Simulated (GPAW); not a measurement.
CdO2:

```
CELL_PARAMETERS angstrom
3.47623 0.00000 0.00000
-1.73811 3.01050 0.00000
0.00000 0.00000 4.14808
ATOMIC_POSITIONS crystal
Cd 0.00000 0.00000 0.00000
O 0.33333 0.66667 0.24422
O 0.66667 0.33333 0.75578
```

The cell comes from a database or a generator and needn't be the stable form of this composition.

```yaml
Program: GPAW 26.7.0
Task: single point
Functional: PBEsol
Potentials_or_basis: PAW data sets generated in the run's folder for this functional
Cutoff: 800 eV
Basis: pw
k_mesh: 9 × 9 × 7
Occupations: fermi-dirac, width 0.05 eV
Spin: no spin polarisation
```

On this cell: pressure -11.2 GPa; largest force 0.356 eV/Å; band gap on the k mesh none (metal or under the smearing width).

The same run follows on a disturbed copy (atoms moved at random, drawn with an rms of 0.05 Å):

```
Cd O
1.0
     3.47623    0.00000    0.00000
    -1.73811    3.01050    0.00000
     0.00000    0.00000    4.14808
Cd O
1 2
Direct
  0.99450 0.00472 0.99246
  0.34136 0.66529 0.24291
  0.68025 0.34163 0.74211
```

Task: What does the disturbed cell give?

Result: The energy (extrapolated to zero smearing) moves by +11.3 meV/atom; pressure -11.9 GPa; largest force 0.496 eV/Å; band gap on the k mesh none (metal or under the smearing width).

Forces on the atoms (eV/Å):
```
Cd   0.481 -0.034  0.002
O   -0.238 -0.001 -0.434
O   -0.242  0.035  0.431
```

Stress tensor (GPa, compression positive):
```
-12.29   0.01   0.02
  0.01 -12.70  -0.04
  0.02  -0.04 -10.71
```

Of two timed runs behind this (PBEsol single point; inputs of 3 atoms), the shorter needed 42 s of wall time and the longer 2.8 min, on one thread of AMD EPYC 7R13 (Zen 3). The hosts were shared with other jobs, which can slow a run.
